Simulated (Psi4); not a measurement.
**BBrF2 (SMILES FB(F)Br): SVWN5/aug-cc-pVDZ**

Aim: the energy change on altering one bond length of BBrF2 at SVWN5/aug-cc-pVDZ, from 2 runs. The job is set up through a Python script.

The results are computed with Psi4 1.11.

1 further run of the same task is left out (it didn't finish). Runs told in other sessions of the task aren't counted.

## Step 1: Starting point

BBrF2: 4 atoms, total charge 0, spin state singlet. As SMILES, `FB(F)Br`. Geometry: relaxed at PBE0-D4/def2-TZVP.

Bond lengths: F1–B2 1.309 Å, B2–F3 1.309 Å, B2–Br4 1.903 Å. Angles: F1–B2–F3 119.2°, F1–B2–Br4 120.4°, F3–B2–Br4 120.4°.

## Step 2: Energy and forces at SVWN5/aug-cc-pVDZ

The input, bbrf2.xyz:

```xyz
4
BBrF2
F     -0.215650    -1.366490    -0.109870
B     -0.127940    -0.063330    -0.022770
F     -1.212420     0.659630    -0.144250
Br     1.556010     0.770190     0.276890
```

The input, job.py:

```python
import psi4

psi4.set_memory(2200000000)
psi4.set_num_threads(1)
psi4.set_output_file('bbrf2.out', False)

with open('bbrf2.xyz') as f:
    atoms = ''.join(f.readlines()[2:])
mol = psi4.geometry('0 1\n' + atoms + 'symmetry c1\nno_reorient\nno_com')

psi4.set_options({
    'basis': 'aug-cc-pVDZ',
    'reference': 'rks',
    'puream': True,
    'e_convergence': 1e-09,
    'd_convergence': 1e-08,
    'scf_type': 'pk',
    'dft_radial_points': 99,
    'dft_spherical_points': 590,
})

result, w = psi4.gradient('scf', dft_functional={"name": "SVWN5", "x_functionals": {"LDA_X": {}}, "c_functionals": {"LDA_C_VWN": {}}}, molecule=mol, return_wfn=True)
psi4.oeprop(w, 'WIBERG_LOWDIN_INDICES', 'QUADRUPOLE', 'MULLIKEN_CHARGES', title='SCF')
print('gradient / Eh bohr^-1')
print(result.np.round(6))
print(f'energy = {w.energy():.10f} Eh')
```

Command:

```sh
$ python job.py
```

bbrf2.out:

```text
[...]
  Running in c1 symmetry.
[...]
  Nuclear repulsion =  222.994940053662958
[...]
  Multiplicity = 1
[...]
  Nalpha       = 29
  Nbeta        = 29
[...]
    Number of basis functions: 105
[...]
   @RKS iter   1: -2793.54338771737321   -1.36837e+00   7.78393e-03 DIIS/ADIIS
[...]
   @RKS iter  12: -2793.76184220739833   -4.54747e-12   6.79948e-10 DIIS
[...]
  @RKS Final Energy: -2793.76184220739833
   => Energetics <=
    Nuclear Repulsion Energy =            222.9949400536629582
    One-Electron Energy =               -4336.2448609421335277
    Two-Electron Energy =                1430.6706724261914587
    DFT Exchange-Correlation Energy =    -111.1825937451185808
    Empirical Dispersion Energy =           0.0000000000000000
    VV10 Nonlocal Energy =                  0.0000000000000000
    Total Energy =                      -2793.7618422073983311
[...]
  -Total Gradient:
     Atom            X                  Y                   Z
    ------   -----------------  -----------------  -----------------
       1        0.000456440028     0.012516135522     0.000779021871
       2       -0.013717453532    -0.006795728547    -0.002442106363
       3        0.010175785196    -0.007247479654     0.001113844738
       4        0.003100684297     0.001534722881     0.000551984176
[...]
 Multipole Moments:
 ------------------------------------------------------------------------------------
     Multipole            Electronic (a.u.)      Nuclear  (a.u.)        Total (a.u.)
 ------------------------------------------------------------------------------------
 L = 1.  Multiply by 2.5417464519 to convert [e a0] to [Debye]
 Dipole X            :        -77.3378499           77.4183377            0.0804878
 Dipole Y            :        -38.2805315           38.3203577            0.0398262
 Dipole Z            :        -13.7622012           13.7765192            0.0143180
 Magnitude           :                                                    0.0909363
 L = 2.  Multiply by 1.3450342976 to convert [e a0^2] to [Debye ang]
 Quadrupole XX       :       -376.7466435          351.6459571          -25.1006864
 Quadrupole XY       :       -133.0603152          133.6997525            0.6394373
[...]
  Mulliken Charges: (a.u.)
   Center  Symbol    Alpha    Beta     Spin     Total
       1     F     4.60066  4.60066  0.00000 -0.20132
       2     B     2.29377  2.29377  0.00000  0.41245
       3     F     4.60066  4.60066  0.00000 -0.20133
       4    BR    17.50490 17.50490  0.00000 -0.00981
   Total alpha = 29.00000, Total beta = 29.00000, Total charge =  0.00000
  Wiberg Bond Indices using Orthogonal Lowdin Orbitals:
[...]
```

Standard output:

```text
gradient / Eh bohr^-1
[[ 0.000456  0.012516  0.000779]
 [-0.013717 -0.006796 -0.002442]
 [ 0.010176 -0.007247  0.001114]
 [ 0.003101  0.001535  0.000552]]
energy = -2793.7618422074 Eh
```

It took 63 s on 1 thread of Intel Xeon Platinum 8375C at 2.90GHz (Ice Lake), shared host; peak memory 0.8 GiB.

## Step 3: The distorted shape

The input, calc.py:

```python
import psi4

psi4.set_memory(2200000000)
psi4.set_num_threads(1)
psi4.core.set_output_file('bbrf2.out', False)

geom = psi4.geometry("""
0 1
F     -1.562769    -2.033286    -0.349591
B     -1.475059    -0.730126    -0.262491
F     -2.559539    -0.007166    -0.383971
Br     1.556010     0.770190     0.276890
units angstrom
symmetry c1
no_reorient
no_com
""")

psi4.set_options({
    'basis': 'aug-cc-pVDZ',
    'puream': True,
    'e_convergence': 1e-09,
    'd_convergence': 1e-08,
    'scf_type': 'pk',
    'dft_radial_points': 99,
    'dft_spherical_points': 590,
})

e, wfn = psi4.gradient("scf", dft_functional={"name": "SVWN5", "x_functionals": {"LDA_X": {}}, "c_functionals": {"LDA_C_VWN": {}}}, molecule=geom, return_wfn=True)
psi4.oeprop(wfn, "LOWDIN_CHARGES", "MULLIKEN_CHARGES", "QUADRUPOLE", title="SCF")
print('gradient / Eh bohr^-1')
print(e.np.round(6))
print(f'energy = {wfn.energy():.10f} Eh')
for k, v in sorted(psi4.core.scalar_variables().items()):
    print(f'{k:45s} {v:18.10f}')
```

Command:

```sh
$ python calc.py
```

bbrf2.out:

```text
[...]
  Running in c1 symmetry.
[...]
  Nuclear repulsion =  161.028557552821695
[...]
  Multiplicity = 1
[...]
  Nalpha       = 29
  Nbeta        = 29
[...]
    Number of basis functions: 105
[...]
   @RKS iter   1: -2793.21211924072577   -1.44669e+00   8.55841e-03 DIIS/ADIIS
[...]
   @RKS iter  15: -2793.60858896107538   -1.31877e-11   1.55609e-09 DIIS
[...]
  @RKS Final Energy: -2793.60858896107538
   => Energetics <=
    Nuclear Repulsion Energy =            161.0285575528216953
    One-Electron Energy =               -4212.5200587853205434
    Two-Electron Energy =                1368.8529279304784723
    DFT Exchange-Correlation Energy =    -110.9700156590551217
    Empirical Dispersion Energy =           0.0000000000000000
    VV10 Nonlocal Energy =                  0.0000000000000000
    Total Energy =                      -2793.6085889610753838
[...]
  -Total Gradient:
     Atom            X                  Y                   Z
    ------   -----------------  -----------------  -----------------
       1       -0.016093631319    -0.009307072656    -0.002939746385
       2        0.002728999903     0.001345027365     0.000484780547
       3       -0.017159542087    -0.007146794956    -0.002976873436
       4        0.030546108003     0.015119697627     0.005435736180
[...]
 Multipole Moments:
 ------------------------------------------------------------------------------------
     Multipole            Electronic (a.u.)      Nuclear  (a.u.)        Total (a.u.)
 ------------------------------------------------------------------------------------
 L = 1.  Multiply by 2.5417464519 to convert [e a0] to [Debye]
 Dipole X            :        -20.2158170           18.8675604           -1.3482566
 Dipole Y            :        -10.0063074            9.3389358           -0.6673716
 Dipole Z            :         -3.5972835            3.3573574           -0.2399262
 Magnitude           :                                                    1.5233992
 L = 2.  Multiply by 1.3450342976 to convert [e a0^2] to [Debye ang]
 Quadrupole XX       :       -655.1580402          630.5115845          -24.6464557
 Quadrupole XY       :       -270.6861377          271.7322985            1.0461608
[...]
  Mulliken Charges: (a.u.)
   Center  Symbol    Alpha    Beta     Spin     Total
       1     F     4.57151  4.57151  0.00000 -0.14303
       2     B     2.22371  2.22371  0.00000  0.55259
       3     F     4.57152  4.57152  0.00000 -0.14304
       4    BR    17.63326 17.63326  0.00000 -0.26652
   Total alpha = 29.00000, Total beta = 29.00000, Total charge =  0.00000
  Lowdin Charges: (a.u.)
   Center  Symbol    Alpha    Beta     Spin     Total
       1     F     4.45519  4.45519  0.00000  0.08962
       2     B     2.49555  2.49555  0.00000  0.00890
[...]
```

On the terminal:

```text
gradient / Eh bohr^-1
[[-0.016094 -0.009307 -0.00294 ]
 [ 0.002729  0.001345  0.000485]
 [-0.01716  -0.007147 -0.002977]
 [ 0.030546  0.01512   0.005436]]
energy = -2793.6085889611 Eh
CURRENT ENERGY                                  -2793.6085889611
CURRENT REFERENCE ENERGY                        -2793.6085889611
DD SOLVATION ENERGY                                 0.0000000000
DFT FUNCTIONAL TOTAL ENERGY                     -2793.6085889611
DFT TOTAL ENERGY                                -2793.6085889611
DFT VV10 ENERGY                                     0.0000000000
DFT XC ENERGY                                    -110.9700156591
GRID ELECTRONS ALPHA                               29.0000001427
GRID ELECTRONS BETA                                29.0000001427
GRID ELECTRONS TOTAL                               58.0000002855
NUCLEAR REPULSION ENERGY                          161.0285575528
ONE-ELECTRON ENERGY                             -4212.5200587853
PCM POLARIZATION ENERGY                             0.0000000000
PE ENERGY                                           0.0000000000
SCF ITERATION ENERGY                            -2793.6085889611
SCF ITERATIONS                                     15.0000000000
SCF TOTAL ENERGY                                -2793.6085889611
TWO-ELECTRON ENERGY                              1368.8529279305
XC GRID RADIAL POINTS                              99.0000000000
XC GRID SPHERICAL POINTS                          590.0000000000
XC GRID TOTAL POINTS                           228652.0000000000
```

Wall time 47 s (1 thread of Intel Xeon Platinum 8375C at 2.90GHz (Ice Lake), shared host); peak memory 0.79 GiB.

## Step 4: Results

Level: SVWN5/aug-cc-pVDZ.

```
                                                          quantity           value
                                         first shape: total energy  -2793.76184 Eh
                                        first shape: dipole moment          0.23 D
                                          first shape: HOMO energy        -7.89 eV
                                          first shape: LUMO energy        -1.86 eV
                                        first shape: HOMO–LUMO gap         6.04 eV
                             first shape: largest force on an atom      0.797 eV/Å
                                     distorted shape: total energy  -2793.60859 Eh
                                    distorted shape: dipole moment          3.87 D
                                      distorted shape: HOMO energy        -6.62 eV
                                      distorted shape: LUMO energy        -6.16 eV
                                    distorted shape: HOMO–LUMO gap         0.46 eV
                         distorted shape: largest force on an atom      1.775 eV/Å
energy change with the B2–Br4 bond stretched from 1.903 to 3.425 Å        4.170 eV
```

With the B2–Br4 bond stretched from 1.903 to 3.425 Å the energy rises by 4.17 eV (402 kJ/mol). The first shape isn't relaxed at this level, so the change isn't measured from a minimum. A restricted reference can't describe the breaking bond well at this length. The largest force (first shape) is 0.80 eV/Å: the shape isn't a stationary point for this species at this level. With no_com the log's rotational constants are taken about the origin, not the centre of mass, so they aren't the molecule's. Mulliken charges (first shape) run from -0.20 on F3 to +0.41 on B2; in a basis this large or diffuse they mean little. Mulliken charges (distorted shape) run from -0.27 on Br4 to +0.55 on B2; in a basis this large or diffuse they mean little.
